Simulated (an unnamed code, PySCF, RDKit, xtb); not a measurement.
**Isomers of ZrNH3OF2, a sample narrowed down**

Which of a sample of isomers of ZrNH3OF2 is the most stable in the gas at 298.15 K, and what are its properties? The sample is small against all isomers, and the most stable one of this formula need not be in it. One structure proposed beforehand is put among the starts (marked given), to see whether the search confirms or beats it.

The funnel: GFN2-xTB relaxations, single points with a density functional, relaxations at B3LYP-D3(BJ)/def2-SVP, harmonic vibrations, and a last energy at a higher level. All values are calculated.

6 further runs of the same task are left out: 6 set aside as unsound or not needed.

### 1 Drawing up candidates

Isomers were drawn by moving bonds and hydrogen atoms under normal valences; this is a sample, not all of them. O–O, O–halogen and N–halogen bonds and N–N–N chains are not drawn. That gives 1 candidate.

```tsv
label	SMILES	spin
c906	[NH2][Zr]([OH])([F])[F]	singlet
```

Candidates are built by distance geometry, with a force field where one applies, in up to four conformers (letters a to d). 4 starts with atoms placed at random are added, to find patterns that the rules miss. 12 more come from a given structure, shaken or with two atoms exchanged.

### 2 First filter: tight binding

All 18 starts are relaxed the same way. One of them, c241 (given structure shaken), in full:

The input, start.xyz:

```xyz
8
c241
F      1.651760     0.910304     0.287875
F     -1.624041     1.575293     1.592631
N     -0.471412     0.124338    -1.633586
O      0.496100    -0.735676     1.162089
Zr     0.300286     0.692342    -0.067158
H     -0.902023    -0.708803    -1.400258
H     -1.337578     1.211877    -1.634048
H      0.828225    -1.820572     1.307061
```

Run with:

```
xtb start.xyz --gfn 2 --opt
```

What it wrote (excerpt; [...] marks lines left out):

```text
* xtb version 6.7.1
[...]
          :  # basis functions                  29          :
[...]
          :  # electrons                        32          :
[...]
          :  Hamiltonian                  GFN2-xTB          :
[...]
          :  net charge                          0          :
          :  unpaired electrons                  0          :
[...]
   *** convergence criteria satisfied after 13 iterations ***
[...]
   *** GEOMETRY OPTIMIZATION CONVERGED AFTER 32 ITERATIONS ***
[...]
   *** convergence criteria satisfied after 3 iterations ***
[...]
         ::                     SUMMARY                     ::
         :::::::::::::::::::::::::::::::::::::::::::::::::::::
         :: total energy             -19.821553939042 Eh    ::
         :: gradient norm              0.000832400658 Eh/a0 ::
         :: HOMO-LUMO gap              3.174331448464 eV    ::
         ::.................................................::
         :: SCC energy               -19.912483006224 Eh    ::
         :: -> isotropic ES            0.113031855336 Eh    ::
         :: -> anisotropic ES         -0.000132429580 Eh    ::
         :: -> anisotropic XC         -0.000579682697 Eh    ::
         :: -> dispersion             -0.002960580783 Eh    ::
         :: repulsion energy           0.090929067183 Eh    ::
         :: add. restraining           0.000000000000 Eh    ::
         :: total charge              -0.000000000000 e     ::
         :::::::::::::::::::::::::::::::::::::::::::::::::::::
[...]
        16        2.0000           -0.3842324             -10.4555 (HOMO)
        17                         -0.2675779              -7.2812 (LUMO)
[...]
     #   Z          covCN         q      C6AA      α(0)
     1   9 F        0.641    -0.444    14.118     4.434
     2   9 F        0.641    -0.444    14.123     4.435
     3   7 N        2.467    -0.514    33.848     8.640
     4   8 O        1.507    -0.629    25.993     6.876
     5  40 Zr       2.910     1.332    96.982    23.696
     6   1 H        0.879     0.187     1.171     1.694
     7   1 H        0.900     0.188     1.166     1.690
     8   1 H        0.921     0.325     0.640     1.252
[...]
     #   Z sym  total        # sym  WBO       # sym  WBO       # sym  WBO
 ---------------------------------------------------------------------------
     1   9 F    0.966 --     5 Zr   0.858
     2   9 F    0.965 --     5 Zr   0.860
     3   7 N    3.005 --     5 Zr   1.096     6 H    0.891     7 H    0.886
     4   8 O    1.999 --     5 Zr   1.037     8 H    0.839
     5  40 Zr   4.045 --     3 N    1.096     4 O    1.037     2 F    0.860
                             1 F    0.858
     6   1 H    0.965 --     3 N    0.891
     7   1 H    0.965 --     3 N    0.886
     8   1 H    0.895 --     4 O    0.839
 ---------------------------------------------------------------------------
[...]
molecular dipole:
                 x           y           z       tot (Debye)
 q only:       -0.216      -0.823      -0.764
   full:       -0.197      -0.761      -0.398       2.240
molecular quadrupole (traceless):
[...]
          | TOTAL ENERGY              -19.821553939042 Eh   |
          | GRADIENT NORM               0.000832400658 Eh/α |
          | HOMO-LUMO GAP               3.174331448464 eV   |
           -------------------------------------------------
[...]
```

### 3 What the search left

16 of the 18 relaxations converged; 7 ended on a minimum already found. 9 distinct structures remain:

```tsv
label	start	SMILES after	spin	energy (kcal/mol)
c103	altered	[NH2][Zr]([OH])([F])[F]	singlet	0.0
c787	random	[F][ZrH]1([F])[NH2][O]1 ‡	singlet	1.8
c845	altered	[F][ZrH]1([F])[NH2][O]1 ‡	singlet	12.6
c583	random	[F][ZrH]1([F])[NH][OH]1 ‡	singlet	25.2
c360	altered	[NH2][Zr]1([O])([F])[H][F]1 ‡	singlet	91.9
c690	altered	[NH2][O][ZrH]([F])[F] ‡	triplet	94.3
c487	altered	[NH2][Zr]([OH])([F])[F]	triplet	95.6
c142	altered	[NH2][Zr]([OH])([F])[F] ‡	triplet	99.8
c378	random	[H][H][Zr]1([O])([F])[NH][F]1 ‡	singlet	135.2
```

‡ marks the bonded skeleton alone, with all bonds drawn single: no Lewis structure was assigned that passes a check against the bond lengths.

GFN2-xTB has no spin polarisation, so it can't rank spin states and is rough for open shells.

### 4 Single points on the low minima

A choice of the minima (the low ones first, few conformers of a pattern, up to a cap) and the lowest that fell apart get a single point at r2SCAN-D4/def2-SVP on the tight-binding geometry, and one at HF/STO-3G for comparison. The lowest singlets are also tried as triplets at the same geometry (label ending in t). The first, c103:

The input, input.yaml:

```yaml
crystal:
  periodic: [false, false, false]
  atoms:
    - {symbol: F, position_ang: [1.992471, 0.904210, 0.157807]}
    - {symbol: F, position_ang: [-0.935011, 1.611960, 0.927316]}
    - {symbol: N, position_ang: [-0.531656, -0.252781, -1.502297]}
    - {symbol: O, position_ang: [0.389191, -1.246049, 1.338153]}
    - {symbol: Zr, position_ang: [0.224138, 0.290709, 0.283620]}
    - {symbol: H, position_ang: [-0.624532, -1.231893, -1.794574]}
    - {symbol: H, position_ang: [-1.378466, 0.237719, -1.819654]}
    - {symbol: H, position_ang: [1.246876, -1.568529, 1.647692]}
basis:
  gaussian: {orbitals: def2-SVP}
hamiltonian: {xc: {name: r2SCAN}, dispersion: d4}
scf: {lower_state_search: "off"}
```

Run with:

```
dft run input.yaml --threads 2 --pin off --max-ram 4350MiB --events-out events.jsonl --progress --plain --runs-dir runs
```

What it wrote (excerpt; [...] marks lines left out):

```text
Warning: RAYON_NUM_THREADS=2 ignored (pool sized by the plan → 2); use --threads N
Functional definition: r2SCAN
  name "r2SCAN"
[...]
1063 factors; their error is unknown
[...]
mean field -10296.85966743 eV, -378.4026133160 hartree, gradient 4.7e-6 eV, S^2 0.000000; 0 other end points of the search recorded, 0 dependent functions left out
reference -10296.85969912 eV, -378.4026144807 hartree; 24, 24 occupied and 78, 78 virtual orbitals, 1063 factors
Total energy: -10296.89555244 eV, -378.4039320656 hartree
Checks for a lower state left out: stability, starts, cluster_reference, orbital_swaps, neighbouring_geometries, increment
```

Wall time 4.8 s (2 threads of AMD EPYC (Zen 3), shared host).

Relative energies in kcal/mol, each column from its lowest structure that stays in one piece:

```tsv
label	SMILES	spin	GFN2-xTB	HF/STO-3G	r2SCAN-D4/def2-SVP
c103	[NH2][Zr]([OH])([F])[F]	singlet	0.0	0.0	0.0
c787	[F][ZrH]1([F])[NH2][O]1 ‡	singlet	1.8	41.9	73.8
c845	[F][ZrH]1([F])[NH2][O]1 ‡	singlet	12.6	67.4	88.6
c583	[F][ZrH]1([F])[NH][OH]1 ‡	singlet	25.2	67.0	94.1
c103t	[NH2][Zr]([OH])([F])[F]	triplet	–	–	127.6
c787t	[F][ZrH]1([F])[NH2][O]1 ‡	triplet	–	–	179.2
```

‡ marks the bonded skeleton alone, with all bonds drawn single: no Lewis structure was assigned that passes a check against the bond lengths.

### 5 Third filter: density-functional geometries

3 candidates are relaxed at B3LYP-D3(BJ)/def2-SVP (chosen among the lowest in one piece). The first, c103:

input.yaml, as its differences from that of step 4:

```diff
@@ -5,3 +5,3 @@
     - {symbol: F, position_ang: [-0.935011, 1.611960, 0.927316]}
-    - {symbol: N, position_ang: [-0.531656, -0.252781, -1.502297]}
+    - {symbol: "N", position_ang: [-0.531656, -0.252781, -1.502297]}
     - {symbol: O, position_ang: [0.389191, -1.246049, 1.338153]}
@@ -13,3 +13,4 @@
   gaussian: {orbitals: def2-SVP}
-hamiltonian: {xc: {name: r2SCAN}, dispersion: d4}
-scf: {lower_state_search: "off"}
+hamiltonian: {xc: {name: B3LYP}, dispersion: d3bj}
+scf: {lower_state_search: off}
+relax: {f_tol: 0.003}
```

Run with:

```
dft run input.yaml --threads 2 --pin off --max-ram 4350MiB --events-out events.jsonl --progress --plain --runs-dir runs
```

What it wrote (excerpt; [...] marks lines left out):

```text
Warning: RAYON_NUM_THREADS=2 ignored (pool sized by the plan → 2); use --threads N
[...]
Functional definition: B3LYP
  name "B3LYP"
[...]
1094 factors; integrals over basis functions are off by at most 3.6e-4 eV
[...]
mean field -10300.68364420 eV, -378.5431418700 hartree, gradient 8.5e-6 eV, S^2 0.000000; 0 other end points of the search recorded, 0 dependent functions left out
[...]
reference -10300.68396434 eV, -378.5431536351 hartree; 24, 24 occupied and 78, 78 virtual orbitals, 1094 factors
relax step   1: F+E_penalty+E_count = -10300.93556712 eV  Δ(F+E_penalty+E_count) = +0.000e0 eV  max|allowed force component| = 1.895e0 eV/Å  Δτ_max = 0.0000 Å  (16 SCF iters, accepted)
[...]
relax step   4: F+E_penalty+E_count = -10301.27905460 eV  Δ(F+E_penalty+E_count) = -3.969e-2 eV  max|allowed force component| = 8.131e-1 eV/Å  Δτ_max = 0.1346 Å  (19 SCF iters, accepted)
[...]
Total energy: -10301.35143923 eV, -378.5676828850 hartree
Atom 0 at     1.835950     1.341210    -0.198454 Å, force    -0.000273    -0.000007    -0.000129 eV/Å
Atom 1 at    -0.888461     1.549580     1.194447 Å, force    -0.000031     0.000019     0.000063 eV/Å
Atom 2 at    -0.644889    -0.314715    -1.425582 Å, force    -0.000130    -0.000692    -0.000632 eV/Å
Atom 3 at     0.678348    -1.255171     1.300454 Å, force    -0.000391    -0.000304    -0.000110 eV/Å
Atom 4 at     0.273638     0.318765     0.275207 Å, force     0.000412     0.000909     0.000261 eV/Å
Atom 5 at    -0.847305    -1.280454    -1.681940 Å, force    -0.000142     0.000729     0.000035 eV/Å
Atom 6 at    -0.983311     0.291897    -2.173363 Å, force     0.000249    -0.000363     0.000245 eV/Å
Atom 7 at     0.959041    -1.905766     1.947295 Å, force     0.000306    -0.000290     0.000267 eV/Å
Dipole moment:    -0.085422    -0.626130    -0.072659 e Å
Checks for a lower state left out: stability, starts, cluster_reference, orbital_swaps, neighbouring_geometries, increment
```

It took 2.3 min on 2 threads of AMD EPYC (Zen 3), shared host.

Energy change by step (eV): 0.0000, -0.2639, -0.3038, -0.3435, -0.3638, -0.4094, -0.4132, -0.4118, -0.4151, -0.4155, -0.4155, -0.4155, -0.4155, -0.4155, -0.4155.

After the run. Bond lengths: F1–Zr5 1.926 Å, F2–Zr5 1.926 Å, N3–Zr5 2.034 Å, O4–Zr5 1.922 Å, N3–H6 1.019 Å, N3–H7 1.021 Å, O4–H8 0.959 Å. Angles: F1–Zr5–F2 105.5°, F1–Zr5–N3 109.0°, F1–Zr5–O4 113.3°, F2–Zr5–N3 109.0°, F2–Zr5–O4 113.3°, N3–Zr5–O4 106.6°, Zr5–N3–H6 126.5°, Zr5–N3–H7 125.3°, Zr5–O4–H8 167.6°, H6–N3–H7 108.2°.

### 6 The relaxed candidates

```tsv
label	spin	r2SCAN-D4/def2-SVP (kcal/mol)	B3LYP-D3(BJ)/def2-SVP, relaxed (kcal/mol)	time	note
c103	singlet	0.0	0.0	2.3 min	
c787	singlet	73.8	72.2	69 s	
c845	singlet	88.6	78.3	1.9 min	rearranged to [NH2][O][ZrH]([F])[F] ‡
```

‡ marks the bonded skeleton alone, with all bonds drawn single: no Lewis structure was assigned that passes a check against the bond lengths.

c103: Bond lengths: F1–Zr5 1.926 Å, F2–Zr5 1.926 Å, N3–Zr5 2.034 Å, O4–Zr5 1.922 Å, N3–H6 1.019 Å, N3–H7 1.021 Å, O4–H8 0.959 Å. Angles: F1–Zr5–F2 105.5°, F1–Zr5–N3 109.0°, F1–Zr5–O4 113.3°, F2–Zr5–N3 109.0°, F2–Zr5–O4 113.3°, N3–Zr5–O4 106.6°, Zr5–N3–H6 126.5°, Zr5–N3–H7 125.3°, Zr5–O4–H8 167.6°, H6–N3–H7 108.2°.

c787: Bond lengths: N3–O4 1.423 Å, F1–Zr5 1.918 Å, F2–Zr5 1.918 Å, N3–Zr5 2.271 Å, O4–Zr5 2.026 Å, Zr5–H6 1.869 Å, N3–H7 1.024 Å, N3–H8 1.024 Å. Some angles: N3–O4–Zr5 80.3°, O4–N3–Zr5 61.6°, F1–Zr5–F2 118.6°, F1–Zr5–N3 100.8°, F1–Zr5–O4 116.1°, F2–Zr5–N3 100.8°, F2–Zr5–O4 116.1°, N3–Zr5–O4 38.1°, O4–N3–H7 109.9°, O4–N3–H8 109.9°.

c845: Bond lengths: N3–O4 1.396 Å, F1–Zr5 1.913 Å, F2–Zr5 1.913 Å, O4–Zr5 1.909 Å, N3–H6 1.025 Å, N3–H7 1.025 Å, Zr5–H8 1.859 Å. Angles: N3–O4–Zr5 160.1°, F1–Zr5–F2 113.9°, F1–Zr5–O4 112.8°, F2–Zr5–O4 112.8°, O4–N3–H6 105.3°, O4–N3–H7 105.3°, F1–Zr5–H8 106.5°, F2–Zr5–H8 106.6°, O4–Zr5–H8 103.4°, H6–N3–H7 105.5°.

### 7 Are they minima? Harmonic frequencies

The lowest few in one piece go on as finalists. Harmonic vibrations at B3LYP-D3(BJ)/def2-SVP test each finalist and give the zero-point energy and the thermal terms. The first, c103:

The input, input.yaml:

```yaml
crystal:
  periodic: [false, false, false]
  atoms:
    - {symbol: F, position_ang: [1.835950, 1.341210, -0.198454]}
    - {symbol: F, position_ang: [-0.888461, 1.549580, 1.194447]}
    - {symbol: "N", position_ang: [-0.644889, -0.314715, -1.425582]}
    - {symbol: O, position_ang: [0.678348, -1.255171, 1.300454]}
    - {symbol: Zr, position_ang: [0.273638, 0.318765, 0.275207]}
    - {symbol: H, position_ang: [-0.847305, -1.280454, -1.681940]}
    - {symbol: H, position_ang: [-0.983311, 0.291897, -2.173363]}
    - {symbol: H, position_ang: [0.959041, -1.905766, 1.947295]}
basis:
  gaussian: {orbitals: def2-SVP}
scf: {lower_state_search: off}
hamiltonian: {xc: {name: B3LYP}, dispersion: d3bj}
phonons: {}
```

Run with:

```
dft run input.yaml --threads 2 --pin off --max-ram 4350MiB --events-out events.jsonl --progress --plain --runs-dir runs
```

What it wrote (excerpt; [...] marks lines left out):

```text
Warning: RAYON_NUM_THREADS=2 ignored (pool sized by the plan → 2); use --threads N
[... 2 set-up lines as earlier in the session ...]
[...]
1095 factors; integrals over basis functions are off by at most 2.6e-4 eV
[...]
mean field -10301.10761698 eV, -378.5587225825 hartree, gradient 2.5e-6 eV, S^2 0.000000; 0 other end points of the search recorded, 0 dependent functions left out
[...]
reference -10301.10794337 eV, -378.5587345770 hartree; 24, 24 occupied and 78, 78 virtual orbitals, 1095 factors
[...]
1095 factors; integrals over basis functions are off by at most 2.6e-4 eV
mean field -10301.10759514 eV, -378.5587217797 hartree, gradient 8.8e-7 eV, S^2 0.000000; 0 other end points of the search recorded, 0 dependent functions left out
[...]
reference -10301.10792158 eV, -378.5587337763 hartree; 24, 24 occupied and 78, 78 virtual orbitals, 1095 factors
[...]
Atom 1 at    -0.888461     1.549580     1.194447 Å, force    -0.000215     0.000042     0.000052 eV/Å
Atom 2 at    -0.644889    -0.314715    -1.425582 Å, force    -0.000102    -0.000663    -0.000587 eV/Å
Atom 3 at     0.678348    -1.255171     1.300454 Å, force    -0.000272    -0.000400    -0.000098 eV/Å
Atom 4 at     0.273638     0.318765     0.275207 Å, force     0.000429     0.001051     0.000362 eV/Å
Atom 5 at    -0.847305    -1.280454    -1.681940 Å, force    -0.000163     0.000742     0.000010 eV/Å
Atom 6 at    -0.983311     0.291897    -2.173363 Å, force     0.000239    -0.000356     0.000207 eV/Å
Atom 7 at     0.959041    -1.905766     1.947295 Å, force     0.000298    -0.000268     0.000255 eV/Å
Dipole moment:    -0.085425    -0.626131    -0.072660 e Å
Vibrations: 100.92 162.97 163.27 165.40 169.48 232.54 285.92 352.82 468.89 473.25 655.30 662.59 668.32 742.55 1500.39 3520.20 3605.83 3961.93 cm⁻¹, zero-point energy 1.109198 eV
Checks for a lower state left out: stability, starts, cluster_reference, orbital_swaps, neighbouring_geometries, increment
```

Run time: 4.7 min. Hardware: 2 threads of AMD EPYC (Zen 3), shared host.

### 8 Zero-point energy and free-energy terms

At 298.15 K and 1 atm, ideal gas, rigid rotor and harmonic oscillator:

```tsv
label	SMILES	spin	point group	lowest mode (cm⁻¹)	zero-point (kcal/mol)	G − E (kcal/mol)
c103	[NH2][Zr]([OH])([F])[F] ‡	singlet	Cs	101	25.6	4.8
c787	[F][ZrH]1([F])[NH2][O]1 ‡	singlet	Cs	43	25.6	4.9
c845	[NH2][O][ZrH]([F])[F] ‡	singlet	Cs	66	25.3	4.1
```

‡ marks the bonded skeleton alone, with all bonds drawn single: no Lewis structure was assigned that passes a check against the bond lengths.

### 9 Energies at the top level

Each finalist gets a single point at CCSD(T)/def2-SVP + MP2/def2-TZVPP - MP2/def2-SVP.

c103, CCSD(T)/def2-SVP:

The input, input.yaml:

```yaml
crystal:
  periodic: [false, false, false]
  atoms:
    - {symbol: F, position_ang: [1.835950, 1.341210, -0.198454]}
    - {symbol: F, position_ang: [-0.888461, 1.549580, 1.194447]}
    - {symbol: N, position_ang: [-0.644889, -0.314715, -1.425582]}
    - {symbol: O, position_ang: [0.678348, -1.255171, 1.300454]}
    - {symbol: Zr, position_ang: [0.273638, 0.318765, 0.275207]}
    - {symbol: H, position_ang: [-0.847305, -1.280454, -1.681940]}
    - {symbol: H, position_ang: [-0.983311, 0.291897, -2.173363]}
    - {symbol: H, position_ang: [0.959041, -1.905766, 1.947295]}
basis:
  gaussian:
    orbitals: def2-SVP
correlation:
  method: ccsd_t
  frozen_orbitals: {Zr: 0, "N": 1, H: 0, O: 1, F: 1}
```

Run with:

```
dft run input.yaml --threads 2 --pin off --max-ram 4350MiB --events-out events.jsonl --progress --plain --runs-dir runs
```

What it wrote (excerpt; [...] marks lines left out):

```text
Warning: RAYON_NUM_THREADS=2 ignored (pool sized by the plan → 2); use --threads N
Functional definition: HF
  name "HF"
[...]
1010 factors; integrals over basis functions are off by at most 1.2e-3 eV
[...]
mean field -10244.51760880 eV, -376.4790781399 hartree, gradient 1.4e-6 eV, S^2 0.000000; 0 other end points of the search recorded, 0 dependent functions left out
4 core orbitals not correlated: weight in the atoms' cores, before any rotation towards them, 1.000 or more for the frozen orbitals, at most 0.000 for the correlated occupied ones
reference -10244.51760880 eV, -376.4790781399 hartree; 20, 20 occupied and 78, 78 virtual orbitals, 1010 factors
second order -26.77761336 eV of doubles, -0.00000000 eV of singles
cycle   1  -26.20779311 eV  change    5.7e-1 eV  update   1.6e-1
[...]
cycle   9  -27.07153117 eV  change   -2.5e-5 eV  update   5.0e-5
perturbative correction -0.70727039 eV, -0.0259917076 hartree
Total energy: -10272.29641037 eV, -377.4999302684 hartree
```

Wall time 43 s (2 threads of AMD EPYC (Zen 3), shared host); peak memory 0.56 GiB.

### 10 c103 at MP2/def2-TZVPP

input.yaml, as its differences from that of step 9:

```diff
@@ -13,5 +13,5 @@
   gaussian:
-    orbitals: def2-SVP
+    orbitals: def2-TZVPP
 correlation:
-  method: ccsd_t
+  method: mp2
   frozen_orbitals: {Zr: 0, "N": 1, H: 0, O: 1, F: 1}
```

Run with:

```
dft run input.yaml --threads 2 --pin off --max-ram 4350MiB --events-out events.jsonl --progress --plain --runs-dir runs
```

What it wrote:

```text
Warning: RAYON_NUM_THREADS=2 ignored (pool sized by the plan → 2); use --threads N
[... 2 set-up lines as earlier in the session ...]
  exchange = exact_x
  correlation = 0
1418 factors; integrals over basis functions are off by at most 8.6e-4 eV
mean field evaluation 1: about -10247.8675 eV, gradient 7.0e1 eV
mean field evaluation 2: about -10247.9695 eV, gradient 7.0e1 eV
mean field evaluation 4: about -10256.1127 eV, gradient 3.0e0 eV
mean field evaluation 8: about -10256.1823 eV, gradient 3.6e-1 eV
mean field -10256.18272589 eV, -376.9077632863 hartree, gradient 6.2e-6 eV, S^2 0.000000; 0 other end points of the search recorded, 0 dependent functions left out
4 core orbitals not correlated: weight in the atoms' cores, before any rotation towards them, 1.000 or more for the frozen orbitals, at most 0.000 for the correlated occupied ones
reference -10256.18272589 eV, -376.9077632863 hartree; 20, 20 occupied and 198, 198 virtual orbitals, 1418 factors
second order -35.69176711 eV of doubles, -0.00000000 eV of singles
Total energy: -10291.87449301 eV, -378.2194115349 hartree
```

It took 13 s on 2 threads of AMD EPYC (Zen 3), shared host; peak memory 0.49 GiB.

(Continued in part 2 of 2.)
